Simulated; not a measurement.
# GdBi: the cost of one run

Method: DFT PBE+U (U_eff = 6 eV on Gd 4f), scalar-relativistic, plane waves, PAW.

## (1) Starting point

It takes space group Fm-3m (No. 225, cubic). The conventional cell has a = 6.402 Å, b = 6.402 Å, c = 6.402 Å, α = 90.00°, β = 90.00°, γ = 90.00°. Gd (site symmetry m-3m) has 6 Bi at 3.20 Å as nearest neighbours. Around Bi (site symmetry m-3m) lie 6 Gd at 3.20 Å.

As a file:

```
CELL_PARAMETERS angstrom
0.00000 3.20122 3.20122
3.20122 0.00000 3.20122
3.20122 3.20122 0.00000
ATOMIC_POSITIONS crystal
Gd 0.00000 0.00000 0.00000
Bi 0.50000 0.50000 0.50000
```

An earlier run at PBE+U (U_eff = 6 eV on Gd 4f) left this cell at 32.806 Å³/atom and -0.03 GPa (6×6×6 mesh).

## (2) Coarse mesh, to find the state of the open shells

input.yaml reads:

```yaml
crystal:
  lattice:
    - [0.0, 3.2012211852, -3.2012211852]
    - [0.0, 3.2012211852, 3.2012211852]
    - [6.4024423704, 0.0, 0.0]
  atoms:
    - { symbol: Gd, position: [0.0, 0.0, 0.0], spin: 7.0 }
    - { symbol: Bi, position: [0.0, 1.0, 0.5] }
    - { symbol: Gd, position: [0.5, 0.5, 0.5], spin: 7.0 }
    - { symbol: Bi, position: [0.5, 1.5, 1.0] }
basis:
  ecutwfc: 300
  ecutrho_ratio: 4
kpoints:
  mp_grid: { grid: [3, 3, 2] }
hamiltonian:
  xc: pbe
  hubbard: { sites: [{ species: Gd, l: f, u_eff: 6.0 }] }
scf:
  occupations: { method: gaussian, width: 0.05 }
output:
  forces: true
  stress: true
  eigenvalues: true
  populations: true
  hubbard: { sites: [{ species: Gd, l: f }] }
magnetization:
  spin_polarized: true
```

Run with:

```console
> dft run input.yaml --threads 2 --pin off --max-ram 5120MiB --backend cpu --events-out ev --progress --plain --runs-dir out
```

**Question.** How long does this run take on 2 threads of Intel Xeon at 2.70GHz, shared host, and how much memory does it need?

About 3.5 s, with a peak of 0.45 GiB.
